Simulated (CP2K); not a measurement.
# CH5GaOS (SMILES [CH3][Ga]([OH])[SH]) at GFN1-xTB

What is the vertical singlet–triplet gap of CH5GaOS at GFN1-xTB? 

The calculation is run with CP2K 2026.2.

1 further run of the same task is left out (set aside as unsound or not needed).

### Step 1. The system as given

The species is CH5GaOS (9 atoms), meant as a singlet with charge 0. As SMILES, `[CH3][Ga]([OH])[SH]`. The shape comes from GFN2-xTB, which is rough for such elements, and wasn't checked as a minimum. This is one conformer, not always the lowest.

Bond lengths: C1–Ga2 2.043 Å, Ga2–O3 1.746 Å, Ga2–S4 2.229 Å, C1–H5 1.091 Å, C1–H6 1.091 Å, C1–H7 1.088 Å, O3–H8 0.952 Å, S4–H9 1.327 Å. Some angles: C1–Ga2–O3 122.9°, C1–Ga2–S4 129.5°, O3–Ga2–S4 107.6°, Ga2–C1–H5 109.7°, Ga2–C1–H6 109.9°, Ga2–C1–H7 110.0°, Ga2–O3–H8 136.3°, Ga2–S4–H9 89.7°, H5–C1–H6 108.7°, H5–C1–H7 109.1°.

### Step 2. Energy and forces at GFN1-xTB

File molecule.pdb:

```
HETATM    1 C    MOL A   1      -0.649   1.332   0.698  1.00  0.00           C
HETATM    2 Ga   MOL A   1       0.307  -0.232  -0.205  1.00  0.00          GA
HETATM    3 O    MOL A   1      -0.442  -1.790  -0.447  1.00  0.00           O
HETATM    4 S    MOL A   1       2.373  -0.343  -1.035  1.00  0.00           S
HETATM    5 H    MOL A   1      -0.779   1.119   1.760  1.00  0.00           H
HETATM    6 H    MOL A   1      -1.632   1.476   0.247  1.00  0.00           H
HETATM    7 H    MOL A   1      -0.062   2.241   0.586  1.00  0.00           H
HETATM    8 H    MOL A   1      -1.286  -2.186  -0.254  1.00  0.00           H
HETATM    9 H    MOL A   1       2.170  -1.616  -1.350  1.00  0.00           H
END
```

File molecule.inp:

```
&GLOBAL
   PROJECT_NAME molecule
   RUN_TYPE ENERGY_FORCE
   PRINT_LEVEL MEDIUM
&END GLOBAL

&FORCE_EVAL
   METHOD Quickstep
   &DFT
      &QS
         METHOD XTB
         EPS_DEFAULT 1.0E-10
         &XTB
            GFN_TYPE 1
            CHECK_ATOMIC_CHARGES F
         &END XTB
      &END QS
      &POISSON
         PERIODIC NONE
         POISSON_SOLVER ANALYTIC
      &END POISSON
      &SCF
         SCF_GUESS ATOMIC
         EPS_SCF 1.0E-07
         MAX_SCF 50
         &OT
            MINIMIZER CG
            PRECONDITIONER FULL_SINGLE_INVERSE
         &END OT
         &OUTER_SCF
            EPS_SCF 1.0E-07
            MAX_SCF 10
         &END OUTER_SCF
      &END SCF
      &PRINT
         &MOMENTS
            PERIODIC F
            REFERENCE COM
            MAX_MOMENT 1
         &END MOMENTS
         &MO_CUBES
            NLUMO 5
            NHOMO -1
            WRITE_CUBE F
         &END MO_CUBES
         &HIRSHFELD OFF
         &END HIRSHFELD
      &END PRINT
   &END DFT
   &SUBSYS
      &CELL
         ABC 20 20.4 19.1
         PERIODIC NONE
      &END CELL
      &TOPOLOGY
         COORD_FILE_NAME molecule.pdb
         COORD_FILE_FORMAT PDB
         CONN_FILE_FORMAT OFF
         &CENTER_COORDINATES
         &END CENTER_COORDINATES
      &END TOPOLOGY
   &END SUBSYS
   &PRINT
      &FORCES ON
      &END FORCES
   &END PRINT
&END FORCE_EVAL
```

Started as:

```console
$ OMP_NUM_THREADS=1 cp2k.psmp molecule.inp > molecule.out
```

The program printed:

```text
CP2K| version string:                                       CP2K version 2026.2
[...]
 GLOBAL| Method name                                                        CP2K
[...]
 GLOBAL| Run type                                                   ENERGY_FORCE
[...]
                             - Atoms:                                          9
[...]
                             - Spherical basis functions:                     36
[...]
 Number of electrons:                                                         24
[...]
     1 OT CG       0.80E-01    0.0     0.12525549       -14.4497391325 -1.44E+01
[...]
    21 OT CG       0.47E-01    0.0     0.00000008       -14.5893783028 -2.95E-13
  *** SCF run converged in    21 steps ***
[...]
 TB_DIPOLE| Moment [Debye]         -0.90239743       0.22421722       0.46373156
 TB_DIPOLE| Derivative [a.u.]       0.00000000       0.00000000       0.00000000
[...]
 ENERGY| Total FORCE_EVAL ( QS ) energy [hartree]            -14.589378302778655
 FORCES| Atomic forces [hartree/bohr]
 FORCES|   Atom     x               y               z               |f|
 FORCES|      1  7.28458946E-03 -1.34685621E-02 -7.80935819E-03   1.71887604E-02
 FORCES|      2  1.32309770E-02  2.03817958E-02  1.96136043E-03   2.43787466E-02
 FORCES|      3 -5.18624058E-03 -1.32839557E-02 -2.40829304E-03   1.44623804E-02
 FORCES|      4 -1.20105055E-02 -6.66942537E-04  4.55818368E-03   1.28636734E-02
 FORCES|      5 -1.00228792E-03  1.72600017E-03  1.20620062E-03   2.33207581E-03
 FORCES|      6 -6.49170553E-04  2.03110608E-03  1.16157613E-03   2.42818316E-03
 FORCES|      7 -1.09580126E-03  2.92450687E-03  1.18573344E-03   3.34058148E-03
 FORCES|      8 -3.00323806E-03 -8.44138066E-04  8.45321062E-04   3.23211627E-03
 FORCES|      9  2.43167740E-03  1.20018947E-03 -7.00724142E-04   2.80080776E-03
 FORCES| Sum    -1.70002901E-16 -2.29850861E-17 -3.25260652E-17
 FORCES| Total atomic force                                       1.74605972E-16
[...]
```

It took 0.52 s on 1 thread of Arm Neoverse V1, shared host.

### Step 3. The triplet, same level

molecule.pdb is that of step 2.

File calc.inp:

```
&FORCE_EVAL
   METHOD QS
   &DFT
      MULTIPLICITY 3
      UKS T
      &QS
         METHOD XTB
         EPS_DEFAULT 1.0E-10
         &XTB
            GFN_TYPE 1
            CHECK_ATOMIC_CHARGES F
         &END XTB
      &END QS
      &POISSON
         PERIODIC NONE
         POISSON_SOLVER ANALYTIC
      &END POISSON
      # self-consistent field
      &SCF
         SCF_GUESS ATOMIC
         EPS_SCF 1.0E-07
         MAX_SCF 40
         &OT
            MINIMIZER DIIS
            PRECONDITIONER FULL_ALL
         &END OT
         &OUTER_SCF
            EPS_SCF 1.0E-07
            MAX_SCF 8
         &END OUTER_SCF
      &END SCF
      # extra output
      &PRINT
         &MOMENTS
            PERIODIC F
            REFERENCE COM
            MAX_MOMENT 1
         &END MOMENTS
         &MO_CUBES
            NLUMO 3
            NHOMO -1
            WRITE_CUBE F
         &END MO_CUBES
         &HIRSHFELD OFF
         &END HIRSHFELD
      &END PRINT
   &END DFT
   &SUBSYS
      &CELL
         ABC 20 20.4 19.1
         PERIODIC NONE
      &END CELL
      &TOPOLOGY
         COORD_FILE_NAME molecule.pdb
         COORD_FILE_FORMAT PDB
         CONN_FILE_FORMAT OFF
         &CENTER_COORDINATES
         &END CENTER_COORDINATES
      &END TOPOLOGY
   &END SUBSYS
   # extra output
   &PRINT
      &FORCES ON
      &END FORCES
   &END PRINT
&END FORCE_EVAL

&GLOBAL
   PROJECT_NAME calc
   RUN_TYPE ENERGY_FORCE
   PRINT_LEVEL MEDIUM
&END GLOBAL
```

Started as:

```console
$ OMP_NUM_THREADS=1 cp2k.psmp -i calc.inp > calc.out 2>&1
```

The program printed:

```text
CP2K| version string:                                       CP2K version 2026.2
[...]
 GLOBAL| Method name                                                        CP2K
[...]
 GLOBAL| Run type                                                   ENERGY_FORCE
[...]
                             - Atoms:                                          9
[...]
                             - Spherical basis functions:                     36
[...]
 Number of electrons:                                                         13
[...]
     1 OT DIIS     0.15E+00    0.0     0.04655073       -14.2463140211 -1.42E+01
[...]
    18 OT DIIS     0.15E+00    0.0     0.00000010       -14.3782810510 -8.75E-11
  *** SCF run converged in    18 steps ***
[...]
 TB_DIPOLE| Moment [Debye]         -0.44058850       0.66385434       0.41897189
 TB_DIPOLE| Derivative [a.u.]       0.00000000       0.00000000       0.00000000
[...]
 ENERGY| Total FORCE_EVAL ( QS ) energy [hartree]            -14.378281051021323
 FORCES| Atomic forces [hartree/bohr]
 FORCES|   Atom     x               y               z               |f|
 FORCES|      1 -4.48158040E-02  7.40618273E-02  4.34889735E-02   9.68757006E-02
 FORCES|      2  1.41109674E-02 -2.37457686E-03 -7.97504114E-03   1.63816757E-02
 FORCES|      3 -2.92040907E-02 -4.75880280E-02 -4.96529492E-03   5.60549149E-02
 FORCES|      4  5.46094571E-02 -2.67151417E-03 -2.18585205E-02   5.88822954E-02
 FORCES|      5  4.43078510E-03 -6.05102634E-03 -3.15958233E-03   8.13816544E-03
 FORCES|      6  4.75697616E-03 -5.96607084E-03 -4.36644830E-03   8.79139887E-03
 FORCES|      7  2.11288464E-03 -5.22423458E-03 -2.77681114E-03   6.28232350E-03
 FORCES|      8 -3.52515466E-03 -7.93121992E-03 -1.12842491E-03   8.75238867E-03
 FORCES|      9 -2.47602100E-03  3.74484337E-03  2.74114974E-03   5.26007925E-03
 FORCES| Sum     1.77809156E-17 -2.86229374E-17 -2.17707796E-16
 FORCES| Total atomic force                                       2.20300064E-16
[...]
```

It took 2.3 s on 1 thread of Arm Neoverse V1, shared host.

### Step 4. Results

Level: GFN1-xTB.

| quantity | value |
| --- | --- |
| singlet: total energy | -14.58938 Eh |
| singlet: dipole moment (from atomic charges alone) | 1.04 D |
| singlet: HOMO energy | -11.12 eV |
| singlet: dispersion energy | -6.59 kJ/mol |
| singlet: largest force on an atom | 1.254 eV/Å |
| triplet: total energy | -14.37828 Eh |
| triplet: dipole moment (from atomic charges alone) | 0.90 D |
| triplet: HOMO energy (highest over α and β) | -5.48 eV |
| triplet: dispersion energy | -6.59 kJ/mol |
| triplet: largest force on an atom | 4.982 eV/Å |
| vertical energy of the triplet above the singlet | 5.744 eV |

In words: The method runs without spin polarisation, so open shells lack the exchange term that lowers high spin: such gaps come out too high and can have the wrong sign. The largest force (singlet) is 1.25 eV/Å: the shape isn't a stationary point for this species at this level. At this shape the triplet lies 5.74 eV (132 kcal/mol) above the singlet. The dipole (singlet) comes from point charges on the atoms alone, without atomic dipoles, so it is partial. The dipole (triplet) comes from point charges on the atoms alone, without atomic dipoles, so it is partial.
